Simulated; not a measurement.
# Monolayer Hf2CF2 (M2XT2-hcp type, a generated structure): relaxation and tunnelling images

The task: relax monolayer Hf2CF2 (M2XT2-hcp type, a generated structure) and compute the vacuum tail of its states by energy, as an STM tip samples it.

Method: DFT PBE+D3(BJ), scalar-relativistic, plane waves, PAW.

### Step 1. The structure to begin with

The structure is trigonal, space group P-3m1 (No. 164). The conventional cell has a = 3.316 Å, b = 3.316 Å, c = 24.760 Å, α = 90.00°, β = 90.00°, γ = 120.00°. Hf (site symmetry 3m) is surrounded by 3 F at 2.18 Å and 3 C at 2.34 Å. Around C (site symmetry -3m) lie 6 Hf at 2.34 Å and 2 F at 2.38 Å. Around F (site symmetry 3m) lie 3 Hf at 2.18 Å.

As a file:

```
CELL_PARAMETERS angstrom
3.31570 0.00000 0.00000
-1.65785 2.87148 0.00000
0.00000 0.00000 24.75996
ATOMIC_POSITIONS crystal
Hf 0.33333 0.66667 0.55400
Hf 0.66667 0.33333 0.44600
C 0.00000 0.00000 0.50000
F 0.00000 0.00000 0.59612
F 0.00000 0.00000 0.40388
```

Free-standing sheet.

### Step 2. Relaxing the sheet and its cell in the plane

Input file input.yaml:

```yaml
crystal:
  lattice:
    - [3.3157, 0.0, 0.0]
    - [-1.65785, 2.87148043, 0.0]
    - [0.0, 0.0, 24.7599568822]
  atoms:
    - { symbol: Hf, position: [0.33333333, 0.66666667, 0.553998993] }
    - { symbol: Hf, position: [0.66666667, 0.33333333, 0.446001007] }
    - { symbol: C, position: [0.0, 0.0, 0.5] }
    - { symbol: F, position: [0.0, 0.0, 0.5961220754] }
    - { symbol: F, position: [0.0, 0.0, 0.4038779246] }
basis:
  ecutwfc: 600.0
  fft_grid_basis: typed
kpoints:
  mp_grid: { grid: [12, 12, 1] }
hamiltonian:
  xc: pbe
  dispersion: d3bj
  pseudopotentials: { kind: paw }
scf:
  occupations: { method: gaussian, width: 0.05 }
output:
  forces: true
  eigenvalues: true
  stress: true
efield:
  axis: 3
  dipole_correction: true
  ramp_width: 0.04
relax:
  adjacent_minimum: "off"
  f_tol: 0.02
  max_steps: 60
  cell: { fix: [c, alpha, beta], stress_tol: 0.05 }
```

Launch:

```console
$ dft run input.yaml --threads 1 --pin off --max-ram 2211MiB --backend cpu --events-out ev --progress --plain --runs-dir out
```

The program printed (excerpt; [...] marks lines left out):

```text
Warning: RAYON_NUM_THREADS=1 ignored (pool sized by the plan → 1); use --threads N
[...]
Pseudopotentials: kind: paw
Pseudopotential: Hf, paw, valence charge 26, recommended cutoff 420 eV (normal), Hf.paw
Pseudopotential: C, paw, valence charge 4, recommended cutoff 420 eV (normal), C.paw
Pseudopotential: F, paw, valence charge 7, recommended cutoff 420 eV (normal), F.paw
Functional definition: PBE
[...]
Crystal: 5 atoms, lattice volume = 235.739 Å³
Basis set: ecut = 600 eV, 7959 PW (Γ), exchange–correlation on 54×54×400 points (8 copies of the dense FFT grid, shifted against one another)
Bands: 42, of which v1, the nominal top of the filled ones, is band 35 counted from 1 (34 counted from 0)
Symmetry: 6 space group operations
k-points: 19 of 144 (time reversal used)
[...]
SCF iter   1: F=—  HF=-33314.578369 eV  |F-HF|=—  |Δ(HF+E_count)|=         —  Δρ=5.27e-3  dr2=1.25e-1  ethr=1.77e-3  p=0.000 e·Å  D=2.19e-14 V/Å  ΔV_dip=-0.00 eV  dr2_dipole=2.67e-8  V_vac-E_F(+/−)=2.50/2.50 eV  ⟨swp⟩=7.2  Hψ=3244  notcnv=0
[...]
relax step   1: F+E_penalty+E_count = -33314.55638131 eV  Δ(F+E_penalty+E_count) = +0.000e0 eV  max|allowed force component| = 4.839e0 eV/Å  Δτ_max = 0.0000 Å  P = +0.145 GPa  Ω = 235.739 Å³  fix = [c, alpha, beta]  reactions: c +4.396 GPa  (10 SCF iters, dr2 threshold 1.00e-7 eV, accepted)
[...]
Work function:   Φ+ = 3.9965 eV   Φ− = 3.9965 eV
Levels:          The Fermi level and band energies are counted from a zero that moves with the ramp; work functions are not
[...]
--- Forces (eV/Å), atoms counted from 1 ---
  atom   1  Hf     0.00000000     0.00000000    -0.00449670
  atom   2  Hf     0.00000000    -0.00000000     0.00449632
  atom   3  C      0.00000000    -0.00000000    -0.00000071
  atom   4  F      0.00000000     0.00000000     0.00402603
  atom   5  F     -0.00000000    -0.00000000    -0.00402559
[...]
--- Stress (GPa, compression-positive) ---
        0.004806       0.000000      -0.000000
        0.000000       0.004806       0.000000
       -0.000000       0.000000       0.004830
  P = ⅓ Tr σ = 0.0048 GPa (0.048 kbar)
--- Band table (eV; the first three rows and the last of 19) ---
[...]
--- Relaxed structure (5 steps of the walk, 5 accepted, 1 SCFs on fresh bases) ---
  F+E_penalty+E_count = -33316.29086748 eV   max|allowed force component| = 4.497e-3 eV/Å   (the final SCF, on the basis selected at the relaxed cell)
  cell:  # Å, volume = 216.5412 Å³
    - [3.177825281893319, -5.102389523482301e-18, -4.807506277938704e-80]
    - [-1.5889126409466594, 2.7520774229080587, 4.650431210352594e-81]
    - [-3.590000548306382e-79, -1.6716943615052515e-79, 24.7599568822]
  atoms:
    - { symbol: Hf, position: [0.33333333333333326, 0.6666666666666665, 0.551579275437113] }
    - { symbol: Hf, position: [0.6666666666666665, 0.33333333333333326, 0.4484207247172862] }
    - { symbol: C, position: [6.400346923938176e-25, -2.1243063190184395e-30, 0.5000000007720043] }
    - { symbol: F, position: [1.0386120720226364e-17, 4.4406351649457395e-31, 0.6086496928051202] }
    - { symbol: F, position: [-1.038612148826817e-17, 4.386992357435869e-31, 0.39135030626847594] }
```

It took 4 min on 1 thread of Arm Neoverse V1, shared host; peak memory 0.62 GiB.

The steps of the relaxation:

| step | E - E(step 1) (eV/cell) | largest force component (eV/Å) |
| --- | --- | --- |
| 1 | 0.0000 | 4.8390 |
| 2 | -1.4856 | 2.1367 |
| 3 | -1.6713 | 0.8843 |
| 4 | -1.7349 | 0.0659 |
| 5 | -1.7351 | 0.0041 |
| 6 | -1.7345 | 0.0045 |

Step 1 is the start. Step 6 repeats the geometry before it on a plane-wave basis chosen anew for that cell, so its energy need not be comparable with the rows above.

|  | before | after | change |
| --- | --- | --- | --- |
| a (Å) | 3.316 | 3.178 | -4.2 % |
| b (Å) | 3.316 | 3.178 | -4.2 % |
| γ (°) | 120.00 | 120.00 | -0.0 % |
| thickness between outer atoms (Å) | 4.760 | 5.380 | +13.0 % |

The cell repeats along c, and a dipole correction in the vacuum removes the field between the copies.

Read from this run: work function 4.00 eV.

### Step 3. The cell for the images

Clean surface before relaxation. Its planes from the bottom up:

| plane | atoms per cell | height over the lowest (Å) |
| --- | --- | --- |
| 1 | F | 0.00 |
| 2 | Hf | 1.41 |
| 3 | C | 2.69 |
| 4 | Hf | 3.97 |
| 5 | F | 5.38 |

### Step 4. Relaxing the atoms

Input file input.yaml:

```yaml
crystal:
  lattice:
    - [3.1778252819, 0.0, 0.0]
    - [-1.5889126409, 2.7520774229, 0.0]
    - [0.0, 0.0, 25.3803234412]
  atoms:
    - { symbol: Hf, position: [0.3333333333, 0.6666666667, 0.5503185332] }
    - { symbol: Hf, position: [0.6666666667, 0.3333333333, 0.4496814679] }
    - { symbol: C, position: [0.0, 0.0, 0.5000000012] }
    - { symbol: F, position: [0.0, 0.0, 0.6059939889] }
    - { symbol: F, position: [0.0, 0.0, 0.3940060111] }
basis:
  ecutwfc: 600.0
  fft_grid_basis: typed
kpoints:
  mp_grid: { grid: [9, 9, 1] }
hamiltonian:
  xc: pbe
  dispersion: d3bj
  pseudopotentials: { kind: paw }
scf:
  occupations: { method: gaussian, width: 0.05 }
output:
  forces: true
  eigenvalues: true
efield:
  axis: 3
  dipole_correction: true
  ramp_width: 0.04
relax:
  adjacent_minimum: "off"
  f_tol: 0.04
  max_steps: 40
```

Launch:

```console
$ dft run input.yaml --threads 1 --pin off --max-ram 2211MiB --backend cpu --events-out ev --progress --plain --runs-dir out
```

The program printed:

```text
Warning: RAYON_NUM_THREADS=1 ignored (pool sized by the plan → 1); use --threads N
Engine: dft, aarch64-unknown-linux-gnu
[... 5 set-up lines as earlier in the session ...]
  parameter kappa = 0.804
  parameter beta = 0.06672455060314922
  exchange = pbe_x(kappa = kappa, mu = beta*pi^2/3)
  correlation = pbe_c(beta = beta)
Crystal: 5 atoms, lattice volume = 221.967 Å³
Basis set: ecut = 600 eV, 7409 PW (Γ), exchange–correlation on 54×54×432 points (8 copies of the dense FFT grid, shifted against one another)
Bands: 42, of which v1, the nominal top of the filled ones, is band 35 counted from 1 (34 counted from 0)
[... 1 set-up line as earlier in the session ...]
k-points: 12 of 81 (time reversal used)
Non-local potential: Hf, projectors of the file, l = 0: 3, l = 1: 2, l = 2: 2, l = 3: 3
Non-local potential: C, projectors of the file, l = 0: 2, l = 1: 2, l = 2: 1
Non-local potential: F, projectors of the file, l = 0: 2, l = 1: 2, l = 2: 1
PAW form: soft (Blöchl's): semilocal exchange-correlation on the pseudo side does not see the compensation charge
PAW one-centre angular grid: Hf, 590 points (default); XC on 64 Gauss nodes
PAW one-centre angular grid: C, 110 points (default); XC on 64 Gauss nodes
PAW one-centre angular grid: F, 110 points (default); XC on 64 Gauss nodes
Initial density: superposition of atomic densities (neutral atoms: chi_scale 0, normalization atom), corrected by the library's trained network
Initial wavefunctions: pseudopotential atomic-orbital guess
Functional: x = pbe(κ = 0.804, μ = 0.2195149727645171), c = pbe(β = 0.06672455060314922)
SCF iter   1: F=—  HF=-33316.288426 eV  |F-HF|=—  |Δ(HF+E_count)|=         —  Δρ=4.74e-3  dr2=4.60e-2  ethr=1.77e-3  p=0.000 e·Å  D=6.43e-9 V/Å  ΔV_dip=-0.00 eV  dr2_dipole=6.20e-8  V_vac-E_F(+/−)=4.06/4.06 eV  ⟨swp⟩=7.1  Hψ=2103  notcnv=0  defer=6
efield: sawtooth ramp at fractional position 0.9800 (placed from the atoms, in the widest stretch of the axis that holds none; the zero of the levels goes with the place), width 0.0400; the density the first Hamiltonian is built on has a dipole p = 0.000 e·Å; the dipole correction subtracts the counter field D = 6.43e-9 V/Å, which shifts the + side's vacuum level by -0.00 eV against the − side's; the planar-averaged density in the ramp window peaks in size at 1.3e-6 e/Å³
preconditioner: auto → LDOS  [insulator: Δε(μ)=0.253 eV  Ē_g=17.857 eV  σ=0.050 eV  W_gap=0.69  n_scr=18 (ndim 8)  ℏωp=20.2 eV  f_vac=0.708  D(μ)=1.71/eV (n_scr^D=8)  ε∞_Penn≈2.3  β→1.0]
SCF iter   2: F=—  HF=-33316.291037 eV  |F-HF|=—  |Δ(HF+E_count)|=   2.61e-3  Δρ=3.78e-3  dr2=2.49e-2  ethr=6.58e-5  p=0.000 e·Å  D=3.54e-5 V/Å  ΔV_dip=-0.00 eV  dr2_dipole=3.68e-8  V_vac-E_F(+/−)=3.96/3.96 eV  ⟨swp⟩=3.1  Hψ=1176  notcnv=0  defer=21
SCF iter   3: F=—  HF=-33316.285295 eV  |F-HF|=—  |Δ(HF+E_count)|=   5.74e-3  Δρ=6.74e-4  dr2=1.08e-3  ethr=3.56e-5  p=0.000 e·Å  D=7.40e-6 V/Å  ΔV_dip=-0.00 eV  dr2_dipole=1.38e-8  V_vac-E_F(+/−)=4.02/4.02 eV  ⟨swp⟩=2.0  Hψ=868  notcnv=0  defer=21
SCF iter   4: F=—  HF=-33316.285219 eV  |F-HF|=—  |Δ(HF+E_count)|=   7.62e-5  Δρ=1.78e-4  dr2=7.59e-5  ethr=1.55e-6  p=0.000 e·Å  D=1.61e-6 V/Å  ΔV_dip=-0.00 eV  dr2_dipole=2.68e-10  V_vac-E_F(+/−)=4.00/4.00 eV  ⟨swp⟩=3.2  Hψ=984  notcnv=0  defer=21
iter 5 did not close the SCF: its close was put off for the readings that it lacked (scf_convergence_deferred on its scf_iter line)
SCF iter   5: F=-33316.285213 eV  HF=-33316.285212 eV  |F-HF|=1.82e-6  |Δ(HF+E_count)|=   7.00e-6  Δρ=5.67e-5  dr2=5.71e-6  ethr=1.08e-7  p=0.000 e·Å  D=1.01e-6 V/Å  ΔV_dip=-0.00 eV  dr2_dipole=5.10e-10  V_vac-E_F(+/−)=4.01/4.01 eV  ⟨swp⟩=2.2  Hψ=883  notcnv=0  defer=21
SCF iter   6: F=-33316.285215 eV  HF=-33316.285217 eV  |F-HF|=2.20e-6  |Δ(HF+E_count)|=   5.81e-6  Δρ=2.75e-5  dr2=1.64e-6  ethr=8.16e-9  p=0.000 e·Å  D=5.95e-7 V/Å  ΔV_dip=-0.00 eV  dr2_dipole=5.06e-13  V_vac-E_F(+/−)=4.01/4.01 eV  ⟨swp⟩=10.9  Hψ=2669  notcnv=0
SCF 1 converged in 6 iterations: F = -33316.285215 eV  dr2 = 1.64e-6
relax step   1: F+E_penalty+E_count = -33316.28521527 eV  Δ(F+E_penalty+E_count) = +0.000e0 eV  max|allowed force component| = 5.526e-2 eV/Å  Δτ_max = 0.0000 Å  (6 SCF iters, dr2 threshold 4.00e-5 eV, accepted)
Initial density: handed on by an earlier stage of this run
Initial wavefunctions: those handed on with the density
iter 1 solved again at ethr=1.08e-6 eV; its pass at ethr=3.10e-3 eV (dr2=7.53e-4 eV) is discarded
SCF iter   1: F=—  HF=-33316.285195 eV  |F-HF|=—  |Δ(HF+E_count)|=         —  Δρ=6.16e-4  dr2=6.98e-4  ethr=1.08e-6  p=0.000 e·Å  D=5.95e-7 V/Å  ΔV_dip=-0.00 eV  dr2_dipole=5.96e-14  V_vac-E_F(+/−)=4.02/4.02 eV  ⟨swp⟩=2.0  Hψ=1471  notcnv=0  defer=20
efield: sawtooth ramp at fractional position 0.9800 (handed on by an earlier solve), width 0.0400; the density the first Hamiltonian is built on has a dipole p = 0.000 e·Å; the dipole correction subtracts the counter field D = 5.95e-7 V/Å, which shifts the + side's vacuum level by -0.00 eV against the − side's; the planar-averaged density in the ramp window peaks in size at 1.3e-7 e/Å³
preconditioner: auto → LDOS  [insulator: Δε(μ)=0.251 eV  Ē_g=17.819 eV  σ=0.050 eV  W_gap=0.75  n_scr=18 (ndim 8)  ℏωp=20.2 eV  f_vac=0.709  D(μ)=1.90/eV (n_scr^D=10)  ε∞_Penn≈2.3  β→1.0]
SCF iter   2: F=—  HF=-33316.285136 eV  |F-HF|=—  |Δ(HF+E_count)|=   5.89e-5  Δρ=3.26e-4  dr2=2.64e-4  ethr=9.97e-7  p=-0.000 e·Å  D=-4.41e-7 V/Å  ΔV_dip=0.00 eV  dr2_dipole=1.67e-10  V_vac-E_F(+/−)=4.04/4.04 eV  ⟨swp⟩=2.2  Hψ=829  notcnv=0  defer=20
SCF iter   3: F=—  HF=-33316.285086 eV  |F-HF|=—  |Δ(HF+E_count)|=   5.03e-5  Δρ=6.71e-5  dr2=1.11e-5  ethr=3.78e-7  p=-0.000 e·Å  D=-1.99e-7 V/Å  ΔV_dip=0.00 eV  dr2_dipole=4.71e-11  V_vac-E_F(+/−)=4.03/4.03 eV  ⟨swp⟩=2.1  Hψ=798  notcnv=0  defer=20
SCF iter   4: F=—  HF=-33316.285255 eV  |F-HF|=—  |Δ(HF+E_count)|=   1.69e-4  Δρ=2.54e-5  dr2=1.49e-6  ethr=1.58e-8  p=-0.000 e·Å  D=-2.44e-7 V/Å  ΔV_dip=0.00 eV  dr2_dipole=1.14e-11  V_vac-E_F(+/−)=4.03/4.03 eV  ⟨swp⟩=2.8  Hψ=1134  notcnv=0  defer=20
SCF iter   5: F=-33316.285255 eV  HF=-33316.285255 eV  |F-HF|=3.16e-7  |Δ(HF+E_count)|=   2.91e-7  Δρ=7.43e-6  dr2=6.50e-8  ethr=1.43e-10  p=-0.000 e·Å  D=-2.56e-7 V/Å  ΔV_dip=0.00 eV  dr2_dipole=3.73e-13  V_vac-E_F(+/−)=4.03/4.03 eV  ⟨swp⟩=10.8  Hψ=3017  notcnv=0
SCF 2 converged in 5 iterations: F = -33316.285255 eV  dr2 = 6.50e-8
relax step   2: F+E_penalty+E_count = -33316.28525502 eV  Δ(F+E_penalty+E_count) = -3.975e-5 eV  max|allowed force component| = 5.450e-2 eV/Å  Δτ_max = 0.0072 Å  (5 SCF iters, accepted)
SCF iter   1: F=—  HF=-33316.285284 eV  |F-HF|=—  |Δ(HF+E_count)|=         —  Δρ=2.78e-4  dr2=1.41e-4  ethr=1.79e-6  p=-0.000 e·Å  D=-2.56e-7 V/Å  ΔV_dip=0.00 eV  dr2_dipole=3.86e-14  V_vac-E_F(+/−)=4.03/4.03 eV  ⟨swp⟩=2.0  Hψ=920  notcnv=0  defer=19
efield: sawtooth ramp at fractional position 0.9800 (handed on by an earlier solve), width 0.0400; the density the first Hamiltonian is built on has a dipole p = -0.000 e·Å; the dipole correction subtracts the counter field D = -2.56e-7 V/Å, which shifts the + side's vacuum level by +0.00 eV against the − side's; the planar-averaged density in the ramp window peaks in size at 1.2e-7 e/Å³
preconditioner: auto → LDOS  [insulator: Δε(μ)=0.253 eV  Ē_g=17.825 eV  σ=0.050 eV  W_gap=0.71  n_scr=18 (ndim 8)  ℏωp=20.2 eV  f_vac=0.710  D(μ)=1.78/eV (n_scr^D=8)  ε∞_Penn≈2.3  β→1.0]
SCF iter   2: F=—  HF=-33316.285272 eV  |F-HF|=—  |Δ(HF+E_count)|=   1.24e-5  Δρ=1.65e-4  dr2=7.94e-5  ethr=2.02e-7  p=-0.000 e·Å  D=-2.97e-8 V/Å  ΔV_dip=0.00 eV  dr2_dipole=1.47e-13  V_vac-E_F(+/−)=4.02/4.02 eV  ⟨swp⟩=2.8  Hψ=870  notcnv=0  defer=19
SCF iter   3: F=—  HF=-33316.285426 eV  |F-HF|=—  |Δ(HF+E_count)|=   1.54e-4  Δρ=3.28e-5  dr2=2.86e-6  ethr=1.13e-7  p=-0.000 e·Å  D=-7.21e-8 V/Å  ΔV_dip=0.00 eV  dr2_dipole=2.21e-13  V_vac-E_F(+/−)=4.02/4.02 eV  ⟨swp⟩=2.0  Hψ=687  notcnv=0  defer=19
SCF iter   4: F=-33316.285426 eV  HF=-33316.285426 eV  |F-HF|=1.03e-7  |Δ(HF+E_count)|=   2.81e-7  Δρ=6.36e-6  dr2=7.19e-8  ethr=1.43e-10  p=-0.000 e·Å  D=-9.12e-8 V/Å  ΔV_dip=0.00 eV  dr2_dipole=2.76e-15  V_vac-E_F(+/−)=4.02/4.02 eV  ⟨swp⟩=10.8  Hψ=3072  notcnv=0
SCF 3 converged in 4 iterations: F = -33316.285426 eV  dr2 = 7.19e-8
relax step   3: F+E_penalty+E_count = -33316.28542577 eV  Δ(F+E_penalty+E_count) = -1.708e-4 eV  max|allowed force component| = 2.959e-3 eV/Å  Δτ_max = 0.0029 Å  (4 SCF iters, accepted)
SCF converged after 4 iterations
Free energy (F): -33316.285426 eV
Harris-Foulkes:  -33316.285426 eV  (|F-HF|=1.03e-7)
Internal energy: -33316.283195 eV  (E = F + TS)
E sigma→0 (E₀):  -33316.284310 eV
Entropy (-TS):   -0.002231 eV (-0.446 meV/atom)
Fermi energy:    2.181634 eV
Dipole field:    D = -0.000000 V/Å  (p = -0.000000 e·Å, saw-weighted, corrected)
Work function:   Φ+ = 4.0247 eV   Φ− = 4.0247 eV
Levels:          The Fermi level and band energies are counted from a zero that moves with the ramp; work functions are not
--- Per-component energies (eV) ---
  E_band       = -1069.224048
  E_kinetic    = 1351.569333
  E_local      = -138286.416989  (includes V_loc(G=0)·N_el)
  E_nonlocal   = -2313.646752
  E_hartree    = 68134.653664
  E_xc         = -809.359313
  E_vxc        = -798.952362  (∫ρ·V_xc dr)
  E_paw        = -14354.714652  (= ΣΔE_a)
  E_vpaw       = 2708.906543  (= ΣTr[D̂ρ^β])
  E_aug_tail   = 0.000850  (compensation charges beyond the density's cutoff)
  E_efield     = 0.000000  (sawtooth field / dipole correction)
  E_vefield    = -0.000000  (∫n·V_field dr)
  E_ewald      = 52962.533492
  E_disp       = -0.902828  (pairwise vdW)
  E_smearing   = -0.002231  (= −TS)
  E_closure    = -0.000000  (closes the sum)
  Σ components = -33316.285426   (vs F -33316.285426, Δ=0.00e0)
--- Forces (eV/Å), atoms counted from 1 ---
  atom   1  Hf     0.00000000    -0.00000000     0.00001831
  atom   2  Hf    -0.00000000     0.00000000    -0.00001558
  atom   3  C     -0.00000000     0.00000000    -0.00000003
  atom   4  F      0.00000000    -0.00000000    -0.00295866
  atom   5  F     -0.00000000     0.00000000     0.00295599
  max |Σ_I F_I| component: 2.32e-8 eV/Å
--- Band table (eV; the first three rows and the last of 12) ---
  k-point 0: bands = ["-60.5049", "-60.4697", "-29.7296", "-29.2549", "-28.9041", "-28.9041", "-28.8540", "-28.8540", "-23.4894", "-23.4496", "-10.6852", "-10.4749", "-10.4544", "-10.4544", "-10.4437", "-10.4437", "-10.4289", "-10.4247", "-10.4015", "-10.4015", "-10.3978", "-10.3978", "-10.3170", "-10.3152", "-9.8808", "-6.2716", "-4.9284", "-4.8337", "-4.8337", "-4.8139", "-4.8139", "-2.4446", "-1.0916", "-1.0916", "2.0652", "3.2425", "3.2425", "3.5364", "4.0213", "4.5664", "4.5664", "5.6703"]
  k-point 1: bands = ["-60.4991", "-60.4657", "-29.6962", "-29.2624", "-28.9840", "-28.9437", "-28.9295", "-28.8659", "-23.4641", "-23.4354", "-10.6468", "-10.4703", "-10.4492", "-10.4488", "-10.4465", "-10.4417", "-10.4254", "-10.4157", "-10.4058", "-10.4039", "-10.3992", "-10.3963", "-10.3250", "-10.3238", "-9.7598", "-6.0922", "-5.1029", "-4.9947", "-4.8485", "-4.8207", "-4.8014", "-2.2947", "-1.5521", "-1.0765", "2.1622", "2.4737", "3.5467", "3.5542", "4.0994", "4.6041", "4.9452", "5.9625"]
  k-point 2: bands = ["-60.4839", "-60.4559", "-29.6118", "-29.3411", "-29.1899", "-29.0880", "-28.9891", "-28.9001", "-23.4132", "-23.4018", "-10.5880", "-10.4591", "-10.4502", "-10.4382", "-10.4348", "-10.4331", "-10.4238", "-10.4061", "-10.4059", "-10.4032", "-10.3956", "-10.3916", "-10.3452", "-10.3424", "-9.4334", "-5.7491", "-5.4065", "-5.3257", "-4.8909", "-4.8802", "-4.8607", "-2.3582", "-1.9203", "-1.0368", "1.1009", "2.6937", "3.4595", "4.4149", "4.9185", "4.9418", "5.4942", "6.4200"]
  k-point 11: bands = ["-60.4397", "-60.4397", "-29.5566", "-29.4382", "-29.4382", "-29.3846", "-29.1512", "-29.1512", "-23.3357", "-23.3264", "-10.5277", "-10.4429", "-10.4429", "-10.4375", "-10.4240", "-10.4240", "-10.4179", "-10.4017", "-10.4017", "-10.3956", "-10.3909", "-10.3909", "-10.3428", "-10.3428", "-8.5187", "-5.7765", "-5.7765", "-5.4322", "-5.4322", "-5.1535", "-5.0004", "-2.5080", "-2.5080", "-1.0550", "2.1276", "2.1276", "4.9377", "5.3003", "5.3003", "6.5627", "7.4553", "7.4553"]
--- Relaxed structure (3 steps of the walk, 3 accepted, 0 SCFs on fresh bases) ---
  F+E_penalty+E_count = -33316.28542577 eV   max|allowed force component| = 2.959e-3 eV/Å
  atoms:
    - { symbol: Hf, position: [0.3333333333333333, 0.6666666666666669, 0.5504520447864705] }
    - { symbol: Hf, position: [0.6666666666666667, 0.33333333333333337, 0.44954795162495126] }
    - { symbol: C, position: [-4.823288614431892e-25, -2.4116560858427544e-25, 0.5000000003840624] }
    - { symbol: F, position: [1.0182010416721601e-19, 5.091005208388784e-20, 0.6061662342196162] }
    - { symbol: F, position: [-1.0181685025923646e-19, -5.090842512921747e-20, 0.3938337712849003] }
```

It took 57 s on 1 thread of Arm Neoverse V1, shared host; peak memory 0.56 GiB.

The steps of the relaxation:

```
step  E - E(step 1) (eV/cell)  largest force component (eV/Å)
   1                   0.0000                          0.0553
   2                   0.0000                          0.0545
   3                  -0.0002                          0.0030
```

Step 1 is the start.

This gives work function 4.02 eV.

(Part 1 of 2 ends here.)
